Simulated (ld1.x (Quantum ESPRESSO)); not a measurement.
# Pseudopotential generation for promethium: PAW, PBE, part 2 of 2

Aim: build the potential from the settings below, then test how well it stands in for the atom: other configurations, scattering, ghost states and the plane-wave cutoff that it needs.

ld1.x (Quantum ESPRESSO) 7.5; PBE, scalar-relativistic. Step numbers count through all parts.

### 3 Transferability test

The input, Pm.test.in:

```
 &input
   title='Pm', zed=61., rel=1, dft='PBE', iswitch=2,
   config='[Xe] 4f5 5d0 6s1 6p0'
 /
 &test
   file_pseudo='Pm.UPF', nconf=8,
   configts(1)='4f5 5s2 5p6 5d0 6s1 6p0',
   configts(2)='4f5 5s2 5p6 5d0 6s2 6p0',
   configts(3)='4f5 5s2 5p6 5d0 6s0 6p0',
   configts(4)='4f4 5s2 5p6 5d0 6s0 6p0',
   configts(5)='4f5 5s2 5p6 5d1 6s0 6p0',
   configts(6)='4f5 5s2 5p6 5d0 6s0 6p1',
   configts(7)='4f4 5s2 5p6 5d1 6s2 6p0',
   configts(8)='4f4 5s2 5p6 5d1 6s1 6p0'
 /
```

Started as:

```bash
$ ld1.x < Pm.test.in > Pm.test.out
```

Pm.test.out, the pseudopotential blocks, each with the warnings that came before it:

```text
     Warning: n=3, l=1 expected 1 nodes, found 0
     ---------------------- Testing the pseudopotential ----------------------

     Pm
     scalar relativistic calculation

     atomic number is 61.00   valence charge is 15.00
     dft =SLA  PW   PBX  PBC   lsd =0 sic =0 latt =0  beta=0.20 tr2=1.0E-14
     mesh =1259 r(mesh) = 100.89962 xmin = -7.00 dx = 0.01250

     n l     nl             e AE (Ry)        e PS (Ry)    De AE-PS (Ry)
     4 3     4F   1( 5.00)       -0.59916       -0.59911       -0.00006
     1 0     5S   1( 2.00)       -3.52342       -3.52342       -0.00000
     2 1     5P   1( 6.00)       -2.11112       -2.11111       -0.00000
     3 2     5D   1( 0.00)       -0.53395       -0.53395        0.00000
     2 0     6S   1( 1.00)       -0.61079       -0.61079       -0.00000
     3 1     6P   1( 0.00)       -0.38764       -0.13394       -0.25371  !

     eps = 4.1E-16  iter =  8

     Etot =  -20040.707645 Ry,  -10020.353822 Ha, -272667.718180 eV
     Etotps =  -568.457158 Ry,    -284.228579 Ha,   -7734.253651 eV

     Ekin =     265.588127 Ry,     132.794064 Ha,    3613.510555 eV
     Encl =    -494.189118 Ry,    -247.094559 Ha,   -6723.785487 eV
     Ehrt =     117.131987 Ry,      58.565994 Ha,    1593.661873 eV
     Ecxc =    -456.988155 Ry,    -228.494077 Ha,   -6217.640591 eV
     (Ecc =     -86.958420 Ry,     -43.479210 Ha,   -1183.129570 eV)

     ---------------------- End of pseudopotential test ----------------------

     Warning: n=2, l=1 expected 0 nodes, found 1
     ---------------------- Testing the pseudopotential ----------------------

     Pm
     [...]
     n l     nl             e AE (Ry)        e PS (Ry)    De AE-PS (Ry)
     4 3     4F   1( 5.00)       -0.15819       -0.15967        0.00148
     1 0     5S   1( 2.00)       -3.07751       -3.07748       -0.00003
     2 1     5P   1( 6.00)       -1.66629       -1.66596       -0.00032
     3 2     5D   1( 0.00)       -0.13249       -0.13168       -0.00081
     2 0     6S   1( 2.00)       -0.26032       -0.26030       -0.00003
     3 1     6P   1( 0.00)       -0.08965       -0.08965        0.00000

     eps = 2.7E-17  iter = 13

     Etot =  -20041.139296 Ry,  -10020.569648 Ha, -272673.591103 eV
     Etotps =  -568.888956 Ry,    -284.444478 Ha,   -7740.128559 eV
     dEtot_ae =      -0.431652 Ry
     dEtot_ps =      -0.431798 Ry,   Delta E=       0.000146 Ry

     [...]
     ---------------------- End of pseudopotential test ----------------------

     ---------------------- Testing the pseudopotential ----------------------

     Pm
     [...]
     n l     nl             e AE (Ry)        e PS (Ry)    De AE-PS (Ry)
     4 3     4F   1( 5.00)       -1.11651       -1.11451       -0.00200
     1 0     5S   1( 2.00)       -4.04600       -4.04582       -0.00017
     2 1     5P   1( 6.00)       -2.62929       -2.62985        0.00056
     3 2     5D   1( 0.00)       -0.99993       -1.00203        0.00209
     2 0     6S   1( 0.00)       -0.99884       -0.99888        0.00003
     3 1     6P   1( 0.00)       -0.71435       -0.71549        0.00113

     eps = 1.9E-15  iter = 11

     Etot =  -20039.903542 Ry,  -10019.951771 Ha, -272656.777802 eV
     Etotps =  -567.652789 Ry,    -283.826394 Ha,   -7723.309642 eV
     dEtot_ae =       0.804103 Ry
     dEtot_ps =       0.804370 Ry,   Delta E=      -0.000267 Ry

     [...]
     ---------------------- End of pseudopotential test ----------------------

     ---------------------- Testing the pseudopotential ----------------------

     Pm
     [...]
     n l     nl             e AE (Ry)        e PS (Ry)    De AE-PS (Ry)
     4 3     4F   1( 4.00)       -2.32653       -2.40652        0.08000  !
     1 0     5S   1( 2.00)       -5.09144       -5.09788        0.00644  !
     2 1     5P   1( 6.00)       -3.60435       -3.61140        0.00705  !
     3 2     5D   1( 0.00)       -1.78589       -1.77454       -0.01135  !
     2 0     6S   1( 0.00)       -1.59068       -1.58390       -0.00678  !
     3 1     6P   1( 0.00)       -1.22427       -1.24672        0.02245  !

     eps = 8.1E-15  iter = 20

     Etot =  -20038.198647 Ry,  -10019.099323 Ha, -272633.581524 eV
     Etotps =  -565.922512 Ry,    -282.961256 Ha,   -7699.768028 eV
     dEtot_ae =       2.508998 Ry
     dEtot_ps =       2.534647 Ry,   Delta E=      -0.025649 Ry

     [...]
     ---------------------- End of pseudopotential test ----------------------

     ---------------------- Testing the pseudopotential ----------------------

     Pm
     [...]
     n l     nl             e AE (Ry)        e PS (Ry)    De AE-PS (Ry)
     4 3     4F   1( 5.00)       -0.47134       -0.47652        0.00518  !
     1 0     5S   1( 2.00)       -3.38825       -3.37987       -0.00837  !
     2 1     5P   1( 6.00)       -1.98429       -1.98091       -0.00338
     3 2     5D   1( 1.00)       -0.44736       -0.44504       -0.00232
     2 0     6S   1( 0.00)       -0.55164       -0.55057       -0.00107
     3 1     6P   1( 0.00)       -0.34411       -0.12486       -0.21924  !

     eps = 6.1E-15  iter = 16

     Etot =  -20040.616796 Ry,  -10020.308398 Ha, -272666.482122 eV
     Etotps =  -568.365460 Ry,    -284.182730 Ha,   -7733.006032 eV
     dEtot_ae =       0.090849 Ry
     dEtot_ps =       0.091698 Ry,   Delta E=      -0.000850 Ry

     [...]
     ---------------------- End of pseudopotential test ----------------------

     ---------------------- Testing the pseudopotential ----------------------

     Pm
     [...]
     n l     nl             e AE (Ry)        e PS (Ry)    De AE-PS (Ry)
     4 3     4F   1( 5.00)       -0.68505       -0.68347       -0.00158
     1 0     5S   1( 2.00)       -3.61233       -3.61070       -0.00163
     2 1     5P   1( 6.00)       -2.19796       -2.19753       -0.00043
     3 2     5D   1( 0.00)       -0.60081       -0.60181        0.00100
     2 0     6S   1( 0.00)       -0.66019       -0.65975       -0.00044
     3 1     6P   1( 1.00)       -0.43491       -0.43494        0.00003

     eps = 9.8E-15  iter = 13

     Etot =  -20040.483290 Ry,  -10020.241645 Ha, -272664.665682 eV
     Etotps =  -568.232980 Ry,    -284.116490 Ha,   -7731.203549 eV
     dEtot_ae =       0.224354 Ry
     dEtot_ps =       0.224178 Ry,   Delta E=       0.000176 Ry

     [...]
     ---------------------- End of pseudopotential test ----------------------

     ---------------------- Testing the pseudopotential ----------------------

     Pm
     [...]
     n l     nl             e AE (Ry)        e PS (Ry)    De AE-PS (Ry)
     4 3     4F   1( 4.00)       -0.54971       -0.68888        0.13917  !
     1 0     5S   1( 2.00)       -3.32304       -3.31969       -0.00335
     2 1     5P   1( 6.00)       -1.86282       -1.88079        0.01797  !
     3 2     5D   1( 1.00)       -0.20848       -0.20304       -0.00544  !
     2 0     6S   1( 2.00)       -0.28895       -0.28679       -0.00216
     3 1     6P   1( 0.00)       -0.09840       -0.10263        0.00423

     eps = 6.0E-15  iter = 24

     Etot =  -20040.960291 Ry,  -10020.480145 Ha, -272671.155609 eV
     Etotps =  -568.660955 Ry,    -284.330477 Ha,   -7737.026440 eV
     dEtot_ae =      -0.252646 Ry
     dEtot_ps =      -0.203796 Ry,   Delta E=      -0.048850 Ry

     [...]
     ---------------------- End of pseudopotential test ----------------------

     ---------------------- Testing the pseudopotential ----------------------

     Pm
     [...]
     n l     nl             e AE (Ry)        e PS (Ry)    De AE-PS (Ry)
     4 3     4F   1( 4.00)       -1.00049       -1.12171        0.12123  !
     1 0     5S   1( 2.00)       -3.77413       -3.76517       -0.00896  !
     2 1     5P   1( 6.00)       -2.31312       -2.32431        0.01119  !
     3 2     5D   1( 1.00)       -0.62818       -0.61804       -0.01013  !
     2 0     6S   1( 1.00)       -0.65339       -0.64741       -0.00598  !
     3 1     6P   1( 0.00)       -0.41185       -0.41461        0.00276

     eps = 1.4E-15  iter = 31

     Etot =  -20040.492897 Ry,  -10020.246448 Ha, -272664.796387 eV
     Etotps =  -568.197537 Ry,    -284.098768 Ha,   -7730.721321 eV
     dEtot_ae =       0.214748 Ry
     dEtot_ps =       0.259621 Ry,   Delta E=      -0.044874 Ry

     [...]
     ---------------------- End of pseudopotential test ----------------------
```

The tests as a table, with energies relative to 4f5 5s2 5p6 5d0 6s1 6p0. A star marks tests that logged a warning.

| valence configuration | charge | ΔE all-electron (eV) | error AE − PS (meV) |
| --- | --- | --- | --- |
| 4f5 5s2 5p6 5d0 6s2 6p0 * | 0 | -5.873 | +2.0 |
| 4f5 5s2 5p6 5d0 6s0 6p0 | +2 | 10.940 | -3.6 |
| 4f4 5s2 5p6 5d0 6s0 6p0 | +3 | 34.137 | -349 |
| 4f5 5s2 5p6 5d1 6s0 6p0 | +1 | 1.236 | -12 |
| 4f5 5s2 5p6 5d0 6s0 6p1 | +1 | 3.052 | +2.4 |
| 4f4 5s2 5p6 5d1 6s2 6p0 | 0 | -3.437 | -665 |
| 4f4 5s2 5p6 5d1 6s1 6p0 | +1 | 2.922 | -611 |

### 4 Logarithmic derivatives

Taken from the files of the generation run. The phase is arctan(r·u′/u) with u = r·R, unwrapped, with energies in Ry. A pole is an energy at which the radial function vanishes at the test radius. The pseudo phase is shifted by a multiple of π to meet the all-electron one at the reference energy. Levels narrower than the energy grid can be missing from the poles. The last column is the largest difference on the grid between −1 and +1 Ry.

```tsv
channel	radius (bohr)	reference (Ry)	poles AE	poles PS	window around the reference with phases within 0.05 rad (Ry)	largest difference near zero (rad)
s	4.46	-0.61	-3.53, -0.11, 2.87	-3.53, -0.11, 2.90	below 4.4	0.002
p	4.46	-0.39	-2.11, 0.48, 3.66	-2.11, 0.40, 1.34, 4.43	below 0.6	0.143
d	4.46	-0.53	-0.40, 1.65	-0.40, 1.41, 3.18	below 1.4	0.017
f	4.46	-0.60	-0.58, 1.09, 3.52	-0.58, 1.09, 3.52	the whole range	0.000
```

Phases (rad) along the scan:

| E (Ry) | p AE | p PS | d AE | d PS |
| --- | --- | --- | --- | --- |
| -6.00 | 1.474 | 1.474 | 1.476 | 1.476 |
| -5.48 | 1.469 | 1.469 | 1.471 | 1.471 |
| -4.96 | 1.463 | 1.463 | 1.466 | 1.465 |
| -4.44 | 1.456 | 1.456 | 1.459 | 1.459 |
| -3.92 | 1.447 | 1.447 | 1.451 | 1.451 |
| -3.40 | 1.435 | 1.435 | 1.441 | 1.440 |
| -2.88 | 1.419 | 1.419 | 1.428 | 1.427 |
| -2.36 | 1.392 | 1.392 | 1.409 | 1.409 |
| -1.84 | -1.766 | -1.766 | 1.381 | 1.380 |
| -1.32 | -1.834 | -1.834 | 1.327 | 1.325 |
| -0.80 | -2.024 | -2.025 | 1.104 | 1.102 |
| -0.28 | -3.811 | -3.813 | -1.695 | -1.696 |
| 0.24 | -4.628 | -4.644 | -2.178 | -2.179 |
| 0.76 | -4.780 | -4.923 | -4.297 | -4.314 |
| 1.28 | -4.928 | -7.829 | -4.631 | -4.667 |
| 1.80 | -5.695 | -7.979 | -4.737 | -4.899 |
| 2.32 | -7.562 | -8.274 | -4.830 | -7.604 |
| 2.84 | -7.755 | -10.482 | -5.051 | -7.808 |
| 3.36 | -7.826 | -10.856 | -7.186 | -7.874 |
| 3.88 | -7.873 | -10.944 | -7.698 | -7.932 |
| 4.40 | -7.920 | -10.993 | -7.794 | -8.033 |
| 4.92 | -7.991 | -11.034 | -7.843 | -8.680 |

### 5 Cutoff and ghost test in a Bessel basis

This step uses the generator's waves and projectors in a separate script. Basis: spherical Bessel functions vanishing at 20 bohr, q² up to the cutoff; potential fixed at the reference.

All-electron valence levels (Ry): 5s -3.5234, 6s -0.6108, 5p -2.1111, 6p -0.3876, 5d -0.5340, 4f -0.5992. The lowest levels of each channel (Ry) by cutoff; the last column sums, over occupied levels, occupation times the distance from the level at 400 Ry. A positive value at high cutoff is not a bound level.

| cutoff (Ry) | s #1 | s #2 | s #3 | p #1 | p #2 | d #1 | f #1 | Σ f·Δε (mRy) |
| --- | --- | --- | --- | --- | --- | --- | --- | --- |
| 8 | -3.5169 | -0.6044 | -0.1976 | -2.1109 | -0.3876 | -0.5338 | -0.0851 | 2591.3 |
| 15 | -3.5234 | -0.6111 | -0.1996 | -2.1111 | -0.3876 | -0.5340 | -0.0856 | 2568.8 |
| 25 | -7.3513 | -3.5234 | -0.6107 | -2.1111 | -0.3876 | -0.5340 | -0.0858 | 2567.1 |
| 40 | -24.3777 | -3.5234 | -0.6108 | -2.1111 | -0.3876 | -0.5340 | -0.0862 | 2565.2 |
| 55 | -26.7784 | -3.5234 | -0.6108 | -2.1111 | -0.3876 | -0.5340 | -0.0869 | 2561.7 |
| 90 | -27.0907 | -3.5234 | -0.6108 | -2.1111 | -0.3876 | -0.5340 | -0.2394 | 1799.1 |
| 120 | -27.1082 | -3.5234 | -0.6108 | -2.1111 | -0.3876 | -0.5340 | -0.5560 | 216.1 |
| 180 | -27.1314 | -3.5234 | -0.6108 | -2.1111 | -0.3876 | -0.5340 | -0.5969 | 11.6 |
| 200 | -27.1325 | -3.5234 | -0.6108 | -2.1111 | -0.3876 | -0.5340 | -0.5975 | 8.7 |
| 260 | -27.1365 | -3.5234 | -0.6108 | -2.1111 | -0.3876 | -0.5340 | -0.5990 | 1.1 |
| 300 | -27.1374 | -3.5234 | -0.6108 | -2.1111 | -0.3876 | -0.5340 | -0.5990 | 1.0 |
| 400 | -27.1386 | -3.5234 | -0.6108 | -2.1111 | -0.3876 | -0.5340 | -0.5992 | 0.0 |

The sum stays within 10 mRy from 200 Ry and within 1 mRy from 300 Ry. The sum leaves out empty levels, which can need more. Ghost test: ghost state, bound below the all-electron valence or empty levels of the same l: s at -369.2 eV.

### 6 Results

This closing draws on all 2 parts.

| quantity | value |
| --- | --- |
| cutoffs for 10 and 1 mRy, occupied levels | 200 Ry and 300 Ry |
| bound ghosts | s at -369.24 eV |
| largest test error (AE − PS) | -665 meV, for 4f4 5s2 5p6 5d1 6s2 6p0 |
| largest phase difference near zero energy, channels read | 0.143 rad |
| lowest eigenvalue of the overlap (Bessel basis) | 0.007 (s) |
| density cutoff estimated by the generator | 738 Ry |

**Reading.** A bound ghost (s) makes it unfit for use: electrons can fall into a state that the atom doesn't have. The overlap operator is nearly singular (0.007). By total energies transferability is poor: the largest error is 665 meV on 3.4 eV, for 4f4 5s2 5p6 5d1 6s2 6p0. By its cutoff, 200 Ry for the looser tolerance, it is very hard. The slowest occupied level is 4f: taken alone it needs 230 Ry to come within 1 mRy, against 12 Ry for 6s. Near zero energy the largest phase difference among the channels read is 0.14 rad, in the p channel. The pseudo curves have a pole with no partner nearby in the atom's: p at 1.34 Ry. At positive energy that is a spurious or a displaced resonance.

The calculation behind this needed 3 s of wall time on one thread of Arm Neoverse V1. The machine was shared with other jobs.
